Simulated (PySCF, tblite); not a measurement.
**C5H12BBrO: geometry, infrared bands and NMR shifts**

Aim: predict the infrared bands and NMR shifts of C5H12BBrO (`CCCCOB(C)Br`).

The runs use tblite 0.8.0 and PySCF 2.14.0, with density-fitted response routines of our own; the level of theory stands in each step. All values are computed, except where a source is named. Atoms are numbered from 0 throughout.

## Step 1: The starting structure

20 atoms, charge 0, multiplicity 1; geometry from: force field or distance geometry start.

Bonds of the start (Å): C0–C1 1.52, C1–C2 1.52, C2–C3 1.47, C3–O4 1.37, O4–B5 1.48, B5–C6 1.61, B5–Br7 2.00, C0–H8 1.11, C0–H9 1.13, C0–H10 1.11, C1–H11 1.09, C1–H12 1.11, C2–H13 1.12, C2–H14 1.14, C3–H15 1.13, C3–H16 1.11, C6–H17 1.13, C6–H18 1.12, C6–H19 1.10.

## Step 2: Geometry optimisation with GFN2-xTB

The job: settings as JSON, then the geometry in Å.

```
{"job": {"kind": "relax", "xc": "GFN2-xTB", "basis": "xTB"}, "charge": 0, "multiplicity": 1}
C     -3.275900     0.339700    -0.292600
C     -1.910900    -0.061400    -0.836800
C     -1.022500    -0.097800     0.401300
C      0.387400    -0.459300     0.164300
O      1.097000     0.361300    -0.676900
B      2.456700    -0.209800    -0.745800
C      3.596900     0.682700    -0.041200
Br     2.699400    -2.187600    -0.552200
H     -3.126900     1.285400     0.274200
H     -3.548700    -0.485000     0.426700
H     -4.042600     0.413000    -1.086900
H     -1.567500     0.623300    -1.610400
H     -2.009100    -1.109400    -1.181300
H     -1.501300    -0.858900     1.075300
H     -1.113800     0.941600     0.863700
H      0.908000    -0.398000     1.168100
H      0.416200    -1.525000    -0.133800
H      3.121400     1.444600     0.637100
H      4.305300     0.058900     0.559100
H      4.125700     1.252400    -0.824900
```

The run is started by

```sh
$ OMP_NUM_THREADS=1 python probes_run.py task.json out
```

The driver reads the jobs from task.json and runs them one after another.

Output:

```text
step      E/eV     max force
  0    -713.72051    3.687
  1    -714.17692    2.043
  2    -714.38087    1.854
  3    -714.46344    0.884
  4    -714.56089    0.558
  5    -714.60123    0.586
  6    -714.67458    0.756
  7    -714.72643    0.836
  8    -714.79876    0.817
  9    -714.86458    0.656
 10    -714.93633    0.559
 11    -714.98853    0.633
 12    -715.03600    0.833
 13    -715.08969    0.763
 14    -715.13802    0.493
 15    -715.17049    0.440
 16    -715.19750    0.497
 17    -715.22640    0.469
 18    -715.25800    0.444
 19    -715.28915    0.379
 20    -715.31991    0.504
 21    -715.35556    0.627
 22    -715.39525    0.480
 23    -715.42561    0.367
 24    -715.44394    0.316
 25    -715.45521    0.473
 26    -715.46684    0.398
 27    -715.48121    0.265
 28    -715.49446    0.189
 29    -715.50017    0.176
 30    -715.50451    0.122
 31    -715.50757    0.111
 32    -715.50974    0.108
 33    -715.51111    0.095
 34    -715.51237    0.070
 35    -715.51345    0.058
 36    -715.51429    0.063
 37    -715.51490    0.054
 38    -715.51533    0.042
 39    -715.51572    0.045
 40    -715.51621    0.054
 41    -715.51698    0.069
 42    -715.51820    0.093
 43    -715.51991    0.091
 44    -715.52190    0.105
 45    -715.52398    0.121
 46    -715.52610    0.109
 47    -715.52813    0.103
 48    -715.52981    0.078
 49    -715.53109    0.072
 50    -715.53217    0.081
 51    -715.53331    0.085
 52    -715.53465    0.089
 53    -715.53619    0.097
 54    -715.53793    0.110
 55    -715.53992    0.119
 56    -715.54222    0.128
 57    -715.54490    0.144
 58    -715.54803    0.143
 59    -715.55155    0.124
 60    -715.55527    0.160
 61    -715.55907    0.175
 62    -715.56318    0.159
 63    -715.56782    0.147
 64    -715.57153    0.186
 65    -715.57257    0.252
 66    -715.57728    0.105
 67    -715.57927    0.110
 68    -715.58222    0.105
 69    -715.58381    0.084
 70    -715.58567    0.097
 71    -715.58686    0.081
 72    -715.58818    0.068
 73    -715.58901    0.069
 74    -715.59011    0.093
 75    -715.59131    0.091
 76    -715.59263    0.081
 77    -715.59377    0.088
 78    -715.59480    0.066
 79    -715.59596    0.087
 80    -715.59757    0.093
 81    -715.59991    0.109
 82    -715.60167    0.103
 83    -715.60291    0.104
 84    -715.60391    0.099
 85    -715.60514    0.081
 86    -715.60681    0.103
 87    -715.60816    0.075
 88    -715.60911    0.066
 89    -715.60991    0.075
 90    -715.61078    0.091
 91    -715.61167    0.074
 92    -715.61239    0.049
 93    -715.61284    0.036
 94    -715.61312    0.033
 95    -715.61337    0.037
 96    -715.61362    0.030
 97    -715.61388    0.032
 98    -715.61411    0.030
 99    -715.61433    0.028
100    -715.61454    0.028
101    -715.61476    0.029
102    -715.61496    0.025
103    -715.61513    0.030
104    -715.61532    0.032
105    -715.61563    0.041
106    -715.61620    0.054
107    -715.61714    0.071
108    -715.61842    0.072
109    -715.61986    0.083
110    -715.62137    0.098
111    -715.62279    0.094
112    -715.62412    0.115
113    -715.62458    0.157
114    -715.62575    0.054
115    -715.62634    0.045
116    -715.62753    0.054
117    -715.62847    0.077
118    -715.62956    0.082
119    -715.63031    0.050
120    -715.63058    0.054
121    -715.63082    0.044
122    -715.63112    0.034
123    -715.63130    0.035
124    -715.63145    0.034
125    -715.63164    0.030
126    -715.63188    0.034
127    -715.63213    0.039
128    -715.63233    0.044
129    -715.63251    0.044
130    -715.63270    0.041
131    -715.63298    0.044
132    -715.63327    0.056
133    -715.63364    0.056
134    -715.63402    0.048
135    -715.63444    0.048
136    -715.63491    0.046
137    -715.63542    0.045
138    -715.63578    0.044
139    -715.63611    0.071
140    -715.63646    0.049
141    -715.63700    0.035
142    -715.63722    0.038
143    -715.63745    0.036
144    -715.63761    0.028
145    -715.63770    0.021
146    -715.63777    0.021
147    -715.63783    0.017
148    -715.63789    0.017
149    -715.63796    0.019
150    -715.63804    0.021
151    -715.63814    0.029
152    -715.63828    0.031
153    -715.63852    0.033
154    -715.63891    0.042
155    -715.63941    0.040
156    -715.63987    0.037
157    -715.64027    0.038
158    -715.64063    0.042
159    -715.64105    0.050
160    -715.64157    0.061
161    -715.64221    0.068
162    -715.64304    0.069
163    -715.64411    0.102
164    -715.64538    0.145
165    -715.64119    0.306
166    -715.64722    0.074
167    -715.64786    0.110
168    -715.64918    0.078
169    -715.65037    0.129
170    -715.65124    0.055
171    -715.65206    0.041
172    -715.65245    0.050
173    -715.65279    0.041
174    -715.65306    0.037
175    -715.65331    0.028
176    -715.65337    0.021
177    -715.65345    0.018
178    -715.65349    0.014
179    -715.65352    0.010
180    -715.65355    0.009
```

Relaxation path: (not every step is listed)

```csv
step,energy from step 0 (eV),largest force (eV/Å)
0,0.0000,3.6868
1,-0.4564,2.0428
2,-0.6604,1.8544
3,-0.7429,0.8839
4,-0.8404,0.5584
5,-0.8807,0.5862
6,-0.9541,0.7564
7,-1.0059,0.8356
8,-1.0783,0.8173
24,-1.7234,0.3159
40,-1.7957,0.0543
56,-1.8217,0.1285
72,-1.8677,0.0677
88,-1.8886,0.0665
104,-1.8948,0.0318
120,-1.9101,0.0540
136,-1.9144,0.0465
152,-1.9178,0.0308
168,-1.9287,0.0784
175,-1.9328,0.0281
176,-1.9329,0.0208
177,-1.9329,0.0177
178,-1.9330,0.0143
179,-1.9330,0.0099
180,-1.9330,0.0088
```

Distances of close pairs at the start and the end, largest changes first:

```csv
bond,before (Å),after (Å),change (Å)
O4–B5,1.476,1.314,-0.162
B5–Br7,2.002,1.926,-0.076
C2–C3,1.475,1.528,+0.053
C2–H14,1.141,1.092,-0.049
C3–O4,1.373,1.414,+0.041
C0–H9,1.128,1.088,-0.040
C6–H17,1.125,1.087,-0.039
C3–H15,1.132,1.095,-0.037
```

The final coordinates are the input of the step that follows.

## Step 3: Harmonic vibrations with GFN2-xTB

The job: settings as JSON, then the geometry in Å.

```
{"job": {"kind": "ir", "xc": "GFN2-xTB", "basis": "xTB"}, "charge": 0, "multiplicity": 1}
C     -2.803487     0.567397    -0.758208
C     -1.420110    -0.051431    -0.605473
C     -1.112318    -0.382306     0.853944
C      0.243837    -1.064918     1.024697
O      1.295716    -0.175510     0.706997
B      2.071802    -0.143601    -0.352738
C      3.183055     0.974549    -0.497815
Br     1.917027    -1.465282    -1.744840
H     -2.880932     1.483690    -0.176254
H     -3.569559    -0.123291    -0.412461
H     -3.000211     0.803926    -1.800970
H     -0.670894     0.647968    -0.985067
H     -1.361552    -0.962970    -1.205044
H     -1.876905    -1.054230     1.247458
H     -1.123338     0.533763     1.448245
H      0.390302    -1.357789     2.069866
H      0.294017    -1.960976     0.393188
H      3.083699     1.751656     0.255588
H      4.179218     0.543293    -0.394437
H      3.155487     1.446740    -1.479409
```

Output:

```text
mode    cm-1     km/mol
  1      34.3      1.41
  2      59.7      0.49
  3      81.3      0.14
  4      87.2      0.51
  5     137.9      1.98
  6     172.8      1.52
  7     228.0      1.48
  8     235.9      0.02
  9     267.9      2.80
 10     320.1      3.94
 11     391.2     30.64
 12     412.3      7.67
 13     475.9     10.78
 14     528.3      9.97
 15     777.5      4.42
 16     817.9     35.53
 17     863.5     69.83
 18     872.1      4.82
 19     901.7      1.03
 20     973.0      0.49
 21     980.2    108.92
 22    1001.6     79.18
 23    1073.6      0.38
 24    1102.4      1.18
 25    1131.5      4.78
 26    1148.6     14.64
 27    1228.3      8.94
 28    1241.2     11.53
 29    1282.6      0.30
 30    1303.3      7.14
 31    1330.1    128.08
 32    1368.6      4.00
 33    1374.0    332.81
 34    1396.1     27.52
 35    1417.6      1.22
 36    1466.8     12.89
 37    1471.9      3.43
 38    1484.2      4.92
 39    1485.3      2.70
 40    1496.1      4.25
 41    1503.0      3.62
 42    1505.4      2.06
 43    2911.1     29.62
 44    2941.0     28.87
 45    2964.9     16.95
 46    2979.5     23.13
 47    2986.1     51.41
 48    2992.5     48.92
 49    3000.1     14.27
 50    3018.3     27.38
 51    3029.4     51.64
 52    3034.9     47.13
 53    3043.3     26.21
 54    3046.8     13.46
```

The strongest bands and the atoms that carry them (share of the mass-weighted mode):

```csv
cm⁻¹,km/mol,atoms
864,69.8,"H18 33 %, H19 21 %, C6 17 %, B5 15 %"
980,108.9,"B5 16 %, H17 15 %"
1002,79.2,"B5 37 %, C6 14 %"
1330,128.1,"H16 45 %, C3 16 %, B5 10 %"
1374,332.8,"B5 39 %, O4 30 %, H15 13 %"
2986,51.4,"H13 36 %, H14 34 %, H12 19 %"
2992,48.9,"H13 51 %, H14 35 %"
3029,51.6,"H8 76 %, H9 13 %"
```

## Step 4: Nuclear shieldings: PBE0/pcSseg-1

The job, as its differences from that of step 3:

```diff
@@ -1,2 +1,2 @@
-{"job": {"kind": "ir", "xc": "GFN2-xTB", "basis": "xTB"}, "charge": 0, "multiplicity": 1}
+{"job": {"kind": "nmr", "xc": "PBE0", "basis": "pcSseg-1"}, "charge": 0, "multiplicity": 1}
 C     -2.803487     0.567397    -0.758208
```

Method: GIAO PBE0/pcSseg-1 NMR shielding, non-relativistic, gas phase.

Output:

```text
coarse grid: 73256 points
cycle   1  E = -2871.0204018941  dE = -4.189e-01  |g| = 9.458e-01  |ddm| = 3.843e+00
cycle   2  E = -2870.9279494911  dE =  9.245e-02  |g| = 1.035e+00  |ddm| = 1.167e+00
cycle   3  E = -2871.1068625461  dE = -1.789e-01  |g| = 2.872e-01  |ddm| = 8.955e-01
cycle   4  E = -2871.1206136072  dE = -1.375e-02  |g| = 6.709e-02  |ddm| = 2.175e-01
cycle   5  E = -2871.1215783847  dE = -9.648e-04  |g| = 1.373e-02  |ddm| = 5.852e-02
cycle   6  E = -2871.1216195662  dE = -4.118e-05  |g| = 2.212e-03  |ddm| = 1.209e-02
cycle   7  E = -2871.1216204558  dE = -8.896e-07  |g| = 9.404e-04  |ddm| = 2.382e-03
final grid: 156000 points
cycle   8  E = -2871.1216378231  dE = -1.562e-08  |g| = 1.081e-03  |ddm| = 2.318e-03
cycle   9  E = -2871.1216377121  dE =  1.110e-07  |g| = 1.271e-03  |ddm| = 1.871e-03
cycle  10  E = -2871.1216381126  dE = -4.004e-07  |g| = 5.799e-05  |ddm| = 1.014e-03
cycle  11  E = -2871.1216381133  dE = -7.935e-10  |g| = 7.497e-06  |ddm| = 5.914e-05
converged SCF energy = -2871.1216381133

GIAO shielding tensors (ppm)
atom      isotropic    diamagn.    paramagn.     s11        s22        s33       span
  0 C      170.075     244.872     -74.797    159.436    162.783    188.007     28.572
  1 C      161.493     249.755     -88.262    148.454    164.436    171.590     23.135
  2 C      148.220     250.923    -102.703    133.066    146.917    164.677     31.611
  3 C      114.837     245.088    -130.251     84.783    106.318    153.411     68.628
  4 O      129.011     397.608    -268.597    -35.317    120.403    301.947    337.264
  5 B       58.013     192.335    -134.322     34.619     58.482     80.938     46.318
  6 C      176.117     252.685     -76.568    161.645    167.136    199.571     37.926
  7 Br    2412.922    3127.030    -714.108   1873.387   2660.617   2704.763    831.376
  8 H       30.824      29.208       1.617     26.444     28.826     37.204     10.760
  9 H       30.770      28.405       2.365     26.452     28.649     37.208     10.756
 10 H       30.343      28.119       2.224     25.320     28.053     37.655     12.335
 11 H       30.206      34.581      -4.375     24.448     30.832     35.339     10.891
 12 H       30.342      33.116      -2.775     24.502     31.261     35.263     10.761
 13 H       30.408      32.159      -1.751     26.070     29.253     35.902      9.832
 14 H       29.909      32.866      -2.956     25.773     29.305     34.650      8.877
 15 H       27.301      29.348      -2.047     22.222     26.889     32.792     10.569
 16 H       26.755      31.487      -4.732     22.240     27.809     30.216      7.976
 17 H       31.090      31.346      -0.256     26.231     29.060     37.979     11.748
 18 H       30.826      27.266       3.561     26.713     29.005     36.760     10.047
 19 H       30.806      30.193       0.613     26.641     30.021     35.757      9.117
```

Run time: 1.7 min. Hardware: 1 thread of Arm Neoverse N1, shared host; peak memory 0.94 GiB.

The references, computed at this level on geometries of the same kind, shield at (ppm): 1H TMS 31.72, 13C TMS 186.9, 17O H2O 336.1, 11B BF3·OEt2 100.1, 79Br HBr 2622. Their shielding less the atom's gives the shift. The references are single molecules in the gas phase, so shifts against H2O, NH3, PH3, H3PO4 or CFCl3 are not on the usual liquid scales and can be off by tens of ppm. Atoms listed in one row are averaged.

```csv
atoms,environment,σ (ppm),δ (ppm),δ scaled to CDCl3
C3,sp3 CH2 bonded to O,114.8,72.1,68.4
C2,sp3 CH2,148.2,38.7,35.9
C1,sp3 CH2,161.5,25.4,22.9
C0,methyl carbon,170.1,16.8,14.5
C6,methyl carbon bonded to B,176.1,10.8,8.6
"H15, H16",hydrogen on an sp3 CH2 bonded to O,27.03,4.69,4.53
"H13, H14",hydrogen on an sp3 CH2,30.16,1.56,1.57
"H11, H12",hydrogen on an sp3 CH2,30.27,1.44,1.47
"H8, H9, H10",hydrogen on a methyl carbon,30.65,1.07,1.12
"H17, H18, H19",hydrogen on a methyl carbon bonded to B,30.91,0.81,0.87
O4,"oxygen bonded to C, B",129.0,207.1,–
B5,"boron bonded to C, Br, O",58.0,42.1,–
Br7,bromine bonded to B,2413,209,–
```

The scaled column applies a straight-line fit of computed shieldings to shifts measured in CDCl3, with any fitted terms for Cl, Br or S neighbours (root-mean-square error 0.16 ppm for H, 1.9 ppm for C).

Charges from the same density, by scheme (e):

```csv
atoms,Mulliken,IAO,Hirshfeld,ESP fit
C0,-0.25,-0.42,-0.12,-0.51
C1,-0.32,-0.25,-0.07,0.26
C2,-0.26,-0.26,-0.07,-0.12
C3,0.08,-0.05,0.01,0.03
O4,-0.46,-0.35,-0.15,-0.31
B5,0.53,0.29,0.20,0.43
C6,-0.50,-0.59,-0.21,-0.58
Br7,-0.31,-0.10,-0.08,-0.21
```

Mayer bond orders: C0–C1 1.07, C1–C2 1.02, C2–C3 1.05, C3–O4 0.84, O4–B5 1.29, B5–C6 1.05, B5–Br7 0.97.

The fields below are evaluated on a grid from the run's orbitals.

Frontier orbitals at PBE0/pcSseg-1, with the share of their density that lies nearest to each atom:

```csv
orbital,energy (eV),lies on
HOMO,-8.01,Br7 77 %
LUMO,0.22,B5 51 %; O4 14 %; Br7 11 %
```

ELF in a plane through or near 10 of the atoms.

Ten even steps from ' ' (0.00) to '@' (1.00):
```
                                                        
                                                        
                                                        
                                                        
            ==**==                  ::++==..            
          --@@@@@@++        ::..    **%%%%==            
          --@@@@@@**      --@@%%..  **%%##--            
        ..--%%@@%%==..    **@@@@++--==::++--..          
      ==@@@@**++**%%--..  ..@@@@**##**==%%@@##::        
      ##@@@@@@++@@##--**--  ::++++++++++@@@@@@++        
      ++@@@@%%++##--**%%**....**@@##....%%@@@@::        
        ++**....::==%%::##==##==..**==    ::..          
                ..==######  %%%%**@@@@%%                
                  ::::..******--**@@@@@@..              
                        @@@@%%....@@@@%%                
                      ==@@@@@@::    ::                  
                      ..%%@@**..                        
                                                        
                                                        
                                                        
```
The map spans 13.6 Å across and 10.3 Å up, centred on the molecule. Atoms in the plane (x, y in Å): C0 (2.7, 1.0), C2 (1.2, -0.9), C3 (-0.1, -1.6), O4 (-1.3, -0.8), C6 (-3.2, 0.7), H11 (0.6, 1.1), H13 (2.0, -1.6), H15 (-0.2, -2.6), H18 (-4.2, 0.3), H19 (-3.3, 1.8).

log10 of the density (e/Å³) in the same plane.

Ten even steps from ' ' (-4.0) to '@' (1.2):
```
                                                        
                                                        
                                                        
            ........              ..::::::..            
        ..::--==--::..      ....::--======--::          
      ..--==++**++==--::..::------==++**++==--::        
    ..::--++**##**++--::::--++++++++**##**++--::        
    ..--==++##%%##**====--++**##****##%%##**==--..      
    ::==++####@@####**++==++**######%%@@####++--..      
    ::==**############****++**##############++--..      
    ::--++******######%%##****######**++****==--..      
    ..::======++++**%%@@%%####%%@@##**++====--::        
        ::::----==++##%%%%%%%%##%%%%##++--::..          
            ..::--==++**##%%##****##**++--::            
                ::--==++##%%##++++++++==::..            
                  ..--==******==------::..              
                    ::--======--::....                  
                      ..::::::..                        
                          ..                            
                                                        
```
The map spans 13.6 Å across and 10.3 Å up, centred on the molecule. Atoms in the plane (x, y in Å): C0 (2.7, 1.0), C2 (1.2, -0.9), C3 (-0.1, -1.6), O4 (-1.3, -0.8), C6 (-3.2, 0.7), H11 (0.6, 1.1), H13 (2.0, -1.6), H15 (-0.2, -2.6), H18 (-4.2, 0.3), H19 (-3.3, 1.8).

On the surface of density 0.002 e/bohr³ the electrostatic potential runs from -0.85 V near O4 to 0.82 V near H15.

## Step 5: Summary of results

| quantity | value |
| --- | --- |
| strongest single infrared mode (GFN2-xTB) | 1374 cm⁻¹, 333 km/mol |
| zero-point energy (GFN2-xTB) | 104.9 kcal/mol |
| 13C shifts against TMS (PBE0/pcSseg-1) | 72.1, 38.7, 25.4, 16.8, 10.8 ppm |
| 1H shifts against TMS (PBE0/pcSseg-1, means over atoms taken as alike) | 4.69, 1.56, 1.44, 1.07, 0.81 ppm |
| 17O shifts against H2O (PBE0/pcSseg-1) | 207.1 ppm |
| 11B shifts against BF3·OEt2 (PBE0/pcSseg-1) | 42.1 ppm |
| 79Br shifts against HBr (PBE0/pcSseg-1) | 209 ppm |
| surface potential, least and greatest | -0.85 V and 0.82 V |

In words: The optimisation took 180 steps and gained 1.933 eV; among the close pairs (by a distance rule), O4–B5 changed most, from 1.476 to 1.314 Å. No mode is imaginary among the 54: a minimum at this level. The strongest single mode, at 1374 cm⁻¹, is carried by B5, O4, H15. GFN2-xTB is a fitted tight-binding method: band positions and strengths are rough. Its intensities can rank the bands wrongly. C3 (sp3 CH2 bonded to O) lies farthest downfield among carbon, at 72.1 ppm; deshielded by the electronegative neighbour. The most deshielded hydrogen is H15, H16 (mean) (hydrogen on an sp3 CH2 bonded to O), at 4.69 ppm: its carbon carries O, which withdraws density. At PBE0/pcSseg-1: The widest tensor belongs to Br7: span 831 ppm, with a paramagnetic part of -714 ppm. Spin-orbit coupling is left out, which matters for shieldings and couplings at and beside the heavy atoms.
